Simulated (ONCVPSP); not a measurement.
# Molybdenum: generating and testing an ONCV potential

Aim: build the potential from the settings below, then test how well it stands in for the atom: other configurations, scattering, ghost states and the plane-wave cutoff that it needs.

The numbers are computed with ONCVPSP 4.0.1.1 (patched build) (LDA (Perdew-Wang 92), scalar-relativistic, spin-unpolarised reference atom).

## Step 1: The design

Typed settings, in words:

* element: molybdenum (Mo, Z = 42)
* type: optimised norm-conserving Vanderbilt (ONCV)
* frozen core: [Ar] 3d10
* valence charge: 14
* reference configuration: 4s2 4p6 4d5 5s1
* partial waves: 4s+5s: rc 1.70 bohr, ncon 4, nbas 8, qcut 5.9 1/bohr, 2 projectors; 4p: rc 1.30 bohr, ncon 4, nbas 8, qcut 7.6 1/bohr, 2 projectors, debl 1.6 Ha; 4d: rc 1.70 bohr, ncon 4, nbas 8, qcut 4.9 1/bohr, 2 projectors, debl 3.9 Ha
* local potential: polynomial inside 0.95 bohr (lpopt 5, dvloc0 0 Ha)
* core correction: polynomial model core, fcfact 0.6

The outer shells as boxes (Hund's rule for the drawing; the calculation is spin-unpolarised):

```
[Ar] core
3d [↑↓][↑↓][↑↓][↑↓][↑↓]
4s [↑↓]
4p [↑↓][↑↓][↑↓]
4d [↑ ][↑ ][↑ ][↑ ][↑ ]
5s [↑ ]
```

An earlier all-electron run gives the scale for the radii.

All-electron outer shells of the reference configuration (LDA (PZ), scalar-relativistic, ld1.x):

| shell | level (eV) | outermost node (bohr) | outermost maximum (bohr) |
| --- | --- | --- | --- |
| 3d | -221.32 | – | 0.32 |
| 4s | -64.42 | 0.51 | 0.99 |
| 4p | -38.59 | 0.52 | 1.06 |
| 5s | -4.33 | 1.34 | 2.93 |
| 4d | -3.94 | 0.53 | 1.38 |
| 5p | -1.16 | 1.54 | 4.05 |

## Step 2: Generating the potential

File Mo.dat:

```
# ATOM AND REFERENCE CONFIGURATION
# atsym  z   nc   nv     iexc    psfile
  Mo 42.00    6    4  -001012      upf
#
#   n    l    f
    1    0    2.00
    2    0    2.00
    2    1    6.00
    3    0    2.00
    3    1    6.00
    3    2   10.00
    4    0    2.00
    4    1    6.00
    4    2    5.00
    5    0    1.00
#
# PSEUDOPOTENTIAL AND OPTIMIZATION
# lmax
    2
#
#   l,   rc,      ep,       ncon, nbas, qcut
    0    1.70    0.00    4    8    5.90
    1    1.30    0.00    4    8    7.60
    2    1.70    0.00    4    8    4.90
#
# LOCAL POTENTIAL
# lloc, lpopt,  rc(5),   dvloc0
    4    5    0.95    0.00
#
# VANDERBILT-KLEINMAN-BYLANDER PROJECTORs
# l, nproj, debl
    0    2    2.60
    1    2    1.60
    2    2    3.90
#
# MODEL CORE CHARGE
# icmod, fcfact, rcfact
    1    0.60    0.00
#
# LOG DERIVATIVE ANALYSIS
# epsh1, epsh2, depsh
   -4.00    5.00    0.02
#
# OUTPUT GRID
# rlmax, drl
    6.00    0.01
#
# TEST CONFIGURATIONS
# ncnf
    4
# nvcnf
#   n    l    f
    4
    4    0    2.00
    4    1    6.00
    4    2    5.00
    5    0    0.00
#
    4
    4    0    2.00
    4    1    6.00
    4    2    4.00
    5    0    0.00
#
    4
    4    0    2.00
    4    1    6.00
    4    2    3.00
    5    0    0.00
#
    4
    4    0    2.00
    4    1    6.00
    4    2    4.00
    5    0    2.00
#
```

Run with:

```
$ oncvpsp.x < Mo.dat > Mo.out
```

Output in Mo.out (without the consistency checks and plot data):

```text
ONCVPSP  (Optimized Norm-Conservinng Vanderbilt PSeudopotential)
scalar-relativistic version 4.0.1.1, modified

#   n    l    f        energy (Ha)
    1    0    2.00    -7.2745945E+02
    2    0    2.00    -1.0276783E+02
    2    1    6.00    -9.1942057E+01
    3    0    2.00    -1.7471346E+01
    3    1    6.00    -1.3923987E+01
    3    2   10.00    -8.1328390E+00
    4    0    2.00    -2.3675632E+00
    4    1    6.00    -1.4181508E+00
    4    2    5.00    -1.4452442E-01
    5    0    1.00    -1.5883059E-01

Reference configufation results
  iterations    26
  all-electron total energy (Ha)   -4.04441928D+03

Begin loop to  construct optimized pseudo wave functions
and semi-local pseudopoentials for all angular momenta

Calculating optimized projector #   1

 for l=   0

    Fraction of norm inside rc  0.928244
    Optimizing pswf for qcut=   5.91 a_B^-1,  ecut=  17.45 Ha
    Residual kinetic energy error=  1.49D-04 Ha

    Energy error per electron        Cutoff
         Ha          eV             Ha
         0.01000     0.27211       10.48
         0.00100     0.02721       14.49
         0.00010     0.00272       21.94
         0.00001     0.00027       59.88

Calculating optimized projector #   2

 for l=   0

    Fraction of norm inside rc  0.045498
    Optimizing pswf for qcut=   5.91 a_B^-1,  ecut=  17.45 Ha
    Residual kinetic energy error=  8.28D-05 Ha

    Energy error per electron        Cutoff
         Ha          eV             Ha
         0.01000     0.27211        4.24
         0.00100     0.02721       13.10
         0.00010     0.00272       17.22
         0.00001     0.00027       42.44

   Wellstate for l =  1  n =  5
     eigenvalue =   0.1818
     asymptotic potential =   0.6818
     half-point radius =  4.3793

Calculating optimized projector #   1

 for l=   1

    Fraction of norm inside rc  0.608167
    Optimizing pswf for qcut=   7.60 a_B^-1,  ecut=  28.91 Ha
    Residual kinetic energy error=  4.44D-04 Ha

    Energy error per electron        Cutoff
         Ha          eV             Ha
         0.01000     0.27211       18.16
         0.00100     0.02721       26.28
         0.00010     0.00272       73.37
         0.00001     0.00027      121.45

Calculating optimized projector #   2

 for l=   1

    Fraction of norm inside rc  0.063176
    Optimizing pswf for qcut=   7.60 a_B^-1,  ecut=  28.91 Ha
    Residual kinetic energy error=  1.08D-04 Ha

    Energy error per electron        Cutoff
         Ha          eV             Ha
         0.01000     0.27211        7.91
         0.00100     0.02721       21.89
         0.00010     0.00272       29.27
         0.00001     0.00027       69.33

   Wellstate for l =  2  n =  6
     eigenvalue =   3.7555
     asymptotic potential =   4.2555
     half-point radius =  2.9131

Calculating optimized projector #   1

 for l=   2

    Fraction of norm inside rc  0.465606
    Optimizing pswf for qcut=   4.90 a_B^-1,  ecut=  12.02 Ha
    Residual kinetic energy error=  1.31D-02 Ha

    Energy error per electron        Cutoff
         Ha          eV             Ha
         0.01000     0.27211       12.58
         0.00100     0.02721       57.63
         0.00010     0.00272       79.72
         0.00001     0.00027      100.91

Calculating optimized projector #   2

 for l=   2

    Fraction of norm inside rc  0.142416
    Optimizing pswf for qcut=   4.90 a_B^-1,  ecut=  12.02 Ha
    Residual kinetic energy error=  8.86D-02 Ha

    Energy error per electron        Cutoff
         Ha          eV             Ha
         0.01000     0.27211       17.03
         0.00100     0.02721       36.15
         0.00010     0.00272       88.89
         0.00001     0.00027      102.81

Construct Vanderbilt / Kleinmman-Bylander projectors

B matrix Hermiticity error, ll=   0
   1   2    1.9189E-04

  Orthonormal projector coefficients  1.4436E+01  1.8960E+00

B matrix Hermiticity error, ll=   1
   1   2    1.6409E-04

  Orthonormal projector coefficients  1.1780E+01  1.7018E+00

B matrix Hermiticity error, ll=   2
   1   2   -3.1440E-04

  Orthonormal projector coefficients -7.8948E+00  6.7056E+00

Model core correction analysis
  based on d2Exc/dn_idn_j

d2excae - all-electron derivatives

   -3.051264D-02   -2.706694D-02   -1.312906D-02   -1.358668D-03
   -2.706710D-02   -2.493937D-02   -1.303129D-02   -1.140787D-03
   -1.312935D-02   -1.303152D-02   -7.943430D-03   -5.422749D-04
   -1.358712D-03   -1.140814D-03   -5.422821D-04   -9.053484D-05

d2excps - pseudofunction derivatives with no core correction

   -4.227350D-02   -3.242264D-02   -1.416101D-02   -2.406629D-03
   -3.242360D-02   -2.970239D-02   -1.476551D-02   -1.525612D-03
   -1.416146D-02   -1.476584D-02   -8.908384D-03   -5.840159D-04
   -2.407024D-03   -1.525667D-03   -5.840236D-04   -1.792373D-04

rms 2nd derivative error    3.791118E-03

Polynomial model core charge

d2excps - pseudofunction derivatives with core correction

   -2.699432D-02   -2.538968D-02   -1.257590D-02   -1.192996D-03
   -2.538963D-02   -2.549721D-02   -1.366876D-02   -1.011752D-03
   -1.257607D-02   -1.366899D-02   -8.582393D-03   -4.779304D-04
   -1.193021D-03   -1.011774D-03   -4.779375D-04   -8.031687D-05

rms 2nd derivative error    1.124906E-03

Pseudoatom total energy  -68.372504

Diagnostic tests using Vanderbilt-Kleinman-Bylander pseudopotentials
  1 or more projectors used as specified by nproj input data

   l    rcore       rmatch      e in        delta e   norm test  slope test

   0   1.7088834   1.7607689  -2.3675632   0.0000004   1.0001343   1.0001294
   0   1.7088834   1.7607689  -0.1588306   0.0000030   1.0000388   1.0000336

   1   1.3055795   1.3452197  -1.4181508  -0.0000181   1.0001248   1.0001565
   1   1.3055795   1.3452197   0.1818492   0.0000002   1.0003180   1.0003180

   2   1.7088834   1.7607689  -0.1445244   0.0000004   1.0000379   1.0000345
   2   1.7088834   1.7607689   3.7554756   0.0000930   1.0002272   1.0002272

 Testing for bound ghosts
   n   l    E NL Schr. Eq   E Basis Diag.   E Cutoff

   1   0       -2.367563       -2.367561     90.43
   2   0       -0.158828       -0.086130     90.43

   2   1       -1.418169       -1.417299    177.26

   3   2       -0.144524       -0.134850    117.74

 Testing for highly-localized positive-energy ghosts
       l    <radius>/rc     E Basis Diag.   E Cutoff

       0        0.422282        2.016897     90.43  WARNING - GHOST(+)

Test configuration 0

   n   l     f        eae           eps        diff
   1   0  2.0000 -727.45945105
   2   0  2.0000 -102.76783304
   2   1  6.0000  -91.94205732
   3   0  2.0000  -17.47134622
   3   1  6.0000  -13.92398728
   3   2 10.0000   -8.13283902
   4   0  2.0000   -2.36756320   -2.36756285    3.57D-07
   4   1  6.0000   -1.41815083   -1.41816890   -1.81D-05
   4   2  5.0000   -0.14452442   -0.14452402    3.97D-07
   5   0  1.0000   -0.15883059   -0.15882756    3.03D-06

    Total energies and differences
      AE_ref= -4.04441928D+03  AE_tst= -4.04441928D+03  dif=  0.00D+00
      PS_ref= -6.83725037D+01  PS_tst= -6.83725037D+01  dif= -4.26D-14
      PSP excitation error=  4.26D-14

Test configuration 1

   n   l     f        eae           eps        diff
   1   0  2.0000 -727.71109662
   2   0  2.0000 -103.01559804
   2   1  6.0000  -92.19009425
   3   0  2.0000  -17.72022249
   3   1  6.0000  -14.17284827
   3   2 10.0000   -8.38138147
   4   0  2.0000   -2.61900844   -2.62040572   -1.40D-03
   4   1  6.0000   -1.67066801   -1.67118300   -5.15D-04
   4   2  5.0000   -0.39170803   -0.39170458    3.45D-06

    Total energies and differences
      AE_ref= -4.04441928D+03  AE_tst= -4.04415550D+03  dif=  2.64D-01
      PS_ref= -6.83725037D+01  PS_tst= -6.81086393D+01  dif=  2.64D-01
      PSP excitation error= -8.07D-05

Test configuration 2

   n   l     f        eae           eps        diff
   1   0  2.0000 -728.14659595
   2   0  2.0000 -103.45544165
   2   1  6.0000  -92.62956631
   3   0  2.0000  -18.15775274
   3   1  6.0000  -14.61036340
   3   2 10.0000   -8.81934095
   4   0  2.0000   -3.04557726   -3.04623682   -6.60D-04
   4   1  6.0000   -2.09099591   -2.09113564   -1.40D-04
   4   2  4.0000   -0.77384538   -0.77374964    9.57D-05

    Total energies and differences
      AE_ref= -4.04441928D+03  AE_tst= -4.04357849D+03  dif=  8.41D-01
      PS_ref= -6.83725037D+01  PS_tst= -6.75316526D+01  dif=  8.41D-01
      PSP excitation error= -5.94D-05

Test configuration 3

   n   l     f        eae           eps        diff
   1   0  2.0000 -728.66601074
   2   0  2.0000 -103.98161505
   2   1  6.0000  -93.15524050
   3   0  2.0000  -18.67785828
   3   1  6.0000  -15.13042483
   3   2 10.0000   -9.34027545
   4   0  2.0000   -3.54196536   -3.54127089    6.94D-04
   4   1  6.0000   -2.57763578   -2.57667163    9.64D-04
   4   2  3.0000   -1.21686539   -1.21602116    8.44D-04

    Total energies and differences
      AE_ref= -4.04441928D+03  AE_tst= -4.04258764D+03  dif=  1.83D+00
      PS_ref= -6.83725037D+01  PS_tst= -6.65411568D+01  dif=  1.83D+00
      PSP excitation error=  2.93D-04

Test configuration 4

   n   l     f        eae           eps        diff
   1   0  2.0000 -727.56111573
   2   0  2.0000 -102.87695370
   2   1  6.0000  -92.05059676
   3   0  2.0000  -17.57834380
   3   1  6.0000  -14.03100008
   3   2 10.0000   -8.24046654
   4   0  2.0000   -2.46656488   -2.46434399    2.22D-03
   4   1  6.0000   -1.51224588   -1.51147068    7.75D-04
   4   2  4.0000   -0.21308219   -0.21311377   -3.16D-05
   5   0  2.0000   -0.18646393   -0.18640269    6.12D-05

    Total energies and differences
      AE_ref= -4.04441928D+03  AE_tst= -4.04441398D+03  dif=  5.30D-03
      PS_ref= -6.83725037D+01  PS_tst= -6.83672120D+01  dif=  5.29D-03
      PSP excitation error=  1.30D-05
```

It took 5.5 s on 1 thread of Neoverse-N1, shared host.

All-electron and pseudo partial waves u(r) = r·R(r), from the program's wave files:

```tsv
r (bohr)	4s AE	4s PS	4p AE	4p PS
0.085	0.3478	0.1104	0.3391	0.0121
0.170	0.0707	0.2210	-0.0606	0.0479
0.255	-0.4622	0.3319	-0.4562	0.1067
0.340	-0.5942	0.4426	-0.5252	0.1881
0.425	-0.3808	0.5519	-0.3440	0.2911
0.510	-0.0166	0.6572	-0.0506	0.4112
0.595	0.3579	0.7550	0.2578	0.5403
0.680	0.6702	0.8409	0.5281	0.6685
0.765	0.8943	0.9105	0.7380	0.7862
0.850	1.0318	0.9605	0.8845	0.8860
0.935	1.0951	0.9888	0.9730	0.9605
1.020	1.1011	0.9947	1.0134	1.0036
1.105	1.0659	0.9788	1.0163	1.0125
1.190	1.0037	0.9428	0.9916	0.9909
1.275	0.9256	0.8894	0.9477	0.9475
1.360	0.8398	0.8222	0.8915	0.8914
1.445	0.7523	0.7458	0.8282	0.8281
1.530	0.6670	0.6654	0.7618	0.7617
1.615	0.5865	0.5863	0.6952	0.6951
1.700	0.5121	0.5120	0.6301	0.6301
1.785	0.4447	0.4446	0.5681	0.5680
1.870	0.3842	0.3842	0.5099	0.5098
1.955	0.3307	0.3306	0.4559	0.4558
2.040	0.2836	0.2836	0.4063	0.4062
2.125	0.2425	0.2425	0.3611	0.3610
2.210	0.2069	0.2068	0.3201	0.3201
```

Densities times 4π (e/bohr³); a dash where the program caps the true core:

```tsv
r (bohr)	pseudo valence	true core	model core
0.085	3.65	–	193.1
0.255	4.626	–	174.7
0.425	6.599	–	115.3
0.595	9.089	54.13	46.35
0.765	10.67	10.49	10.48
0.935	10.53	1.941	1.941
1.105	8.704	0.3614	0.3614
1.275	6.07	0.06886	0.06886
1.445	3.832	0.01345	0.01345
1.615	2.374	0.002715	0.002715
1.785	1.494	0.0005586	0.0005586
1.955	0.965	0.0001177	0.0001177
2.125	0.6451	2.52e-05	2.52e-05
```

## Step 3: The configuration tests of the same run

Excitation and ionisation energies from 4s2 4p6 4d5 5s1, with the error of the potential.

| valence configuration | charge | ΔE all-electron (eV) | error AE − PS (meV) |
| --- | --- | --- | --- |
| 4s2 4p6 4d5 5s0 | +1 | 7.178 | -2.2 |
| 4s2 4p6 4d4 5s0 | +2 | 22.879 | -1.6 |
| 4s2 4p6 4d3 5s0 | +3 | 49.841 | +8.0 |
| 4s2 4p6 4d4 5s2 | 0 | 0.144 | +0.4 |

## Step 4: Scattering by logarithmic derivatives

Taken from the files of the generation run. The phase is arctan(r·R′/R) of the radial function R, unwrapped, with energies in Ha. A pole is an energy at which the radial function vanishes at the test radius. The pseudo phase is shifted by a multiple of π to meet the all-electron one at the reference energy. Levels narrower than the energy grid can be missing from the poles. The last column is the largest difference on the grid between −0.5 and +0.5 Ha.

| channel | radius (bohr) | reference (Ha) | poles AE | poles PS | window around the reference with phases within 0.05 rad (Ha) | largest difference near zero (rad) |
| --- | --- | --- | --- | --- | --- | --- |
| s | 1.73 | -0.16 | -1.86 | -1.86, 2.05 | below 1.4 | 0.000 |
| p | 1.32 | -1.42 | 1.50 | 1.50 | the whole range | 0.000 |
| d | 1.73 | -0.14 | 1.27 | 1.28 | the whole range | 0.000 |

Phases (rad) along the scan:

```tsv
E (Ha)	s AE	s PS	p AE	p PS
-3.98	1.125	1.125	0.821	0.820
-3.50	0.935	0.935	0.599	0.598
-3.02	0.227	0.226	0.232	0.231
-2.54	-1.124	-1.124	-0.274	-0.275
-2.06	-1.501	-1.501	-0.732	-0.732
-1.58	-1.644	-1.644	-1.029	-1.029
-1.10	-1.737	-1.737	-1.209	-1.209
-0.62	-1.821	-1.821	-1.326	-1.326
-0.14	-1.919	-1.919	-1.407	-1.407
0.34	-2.062	-2.062	-1.467	-1.467
0.82	-2.316	-2.320	-1.515	-1.515
1.30	-2.835	-2.868	-1.555	-1.555
1.78	-3.588	-3.748	-1.591	-1.591
2.26	-4.072	-6.945	-1.623	-1.623
2.74	-4.306	-7.392	-1.655	-1.655
3.22	-4.432	-7.546	-1.686	-1.688
3.70	-4.511	-7.634	-1.720	-1.722
4.18	-4.566	-7.693	-1.758	-1.762
4.66	-4.606	-7.736	-1.802	-1.809
```

## Step 5: Convergence and ghost test

Read off the output, the cutoffs (Ha) at which the residual kinetic energy of the hardest occupied pseudo-wave falls to 1 and 0.1 mHa per electron: 58 Ha and 80 Ha.

The program's own ghost test: no bound ghost flagged; GHOST(+) flagged for s at 54.9 eV.

Cutoff (Ha) at which the first wave of each channel reaches a given error (Ha per electron):

```tsv
error	s	p	d
1.0e-02	10.5	18.2	12.6
3.2e-03	12.7	22.5	23.3
1.0e-03	14.5	26.3	57.6
3.2e-04	16.4	31.4	73.3
1.0e-04	21.9	73.4	79.7
3.2e-05	51.2	110.9	85.4
1.0e-05	59.9	121.4	100.9
```

## Step 6: Summary of results

```
                                                quantity                          value
  cutoffs for 1 and 0.1 mHa per electron, occupied waves                58 Ha and 80 Ha
                                            bound ghosts                     none found
                                          GHOST(+) flags                     s at 55 eV
                            largest test error (AE − PS)  +8.0 meV, for 4s2 4p6 4d3 5s0
largest phase difference near zero energy, channels read                      0.000 rad
 rms error of d²Exc/dn², without and with the model core              3.79 and 1.12 mHa
```

What this shows: By total energies transferability is good: the largest error is 8.0 meV on 49.8 eV, for 4s2 4p6 4d3 5s0. The potential is hard: the looser tolerance needs 58 Ha. At the looser tolerance the 4d wave is the slowest; 4p needs 26 Ha. It is free of bound ghosts as far as tested. Near zero energy the phases of the channels with partial waves agree within 0.001 rad. The program also flags highly localised states, GHOST(+) (s). All of this concerns the isolated atom, not yet a solid.
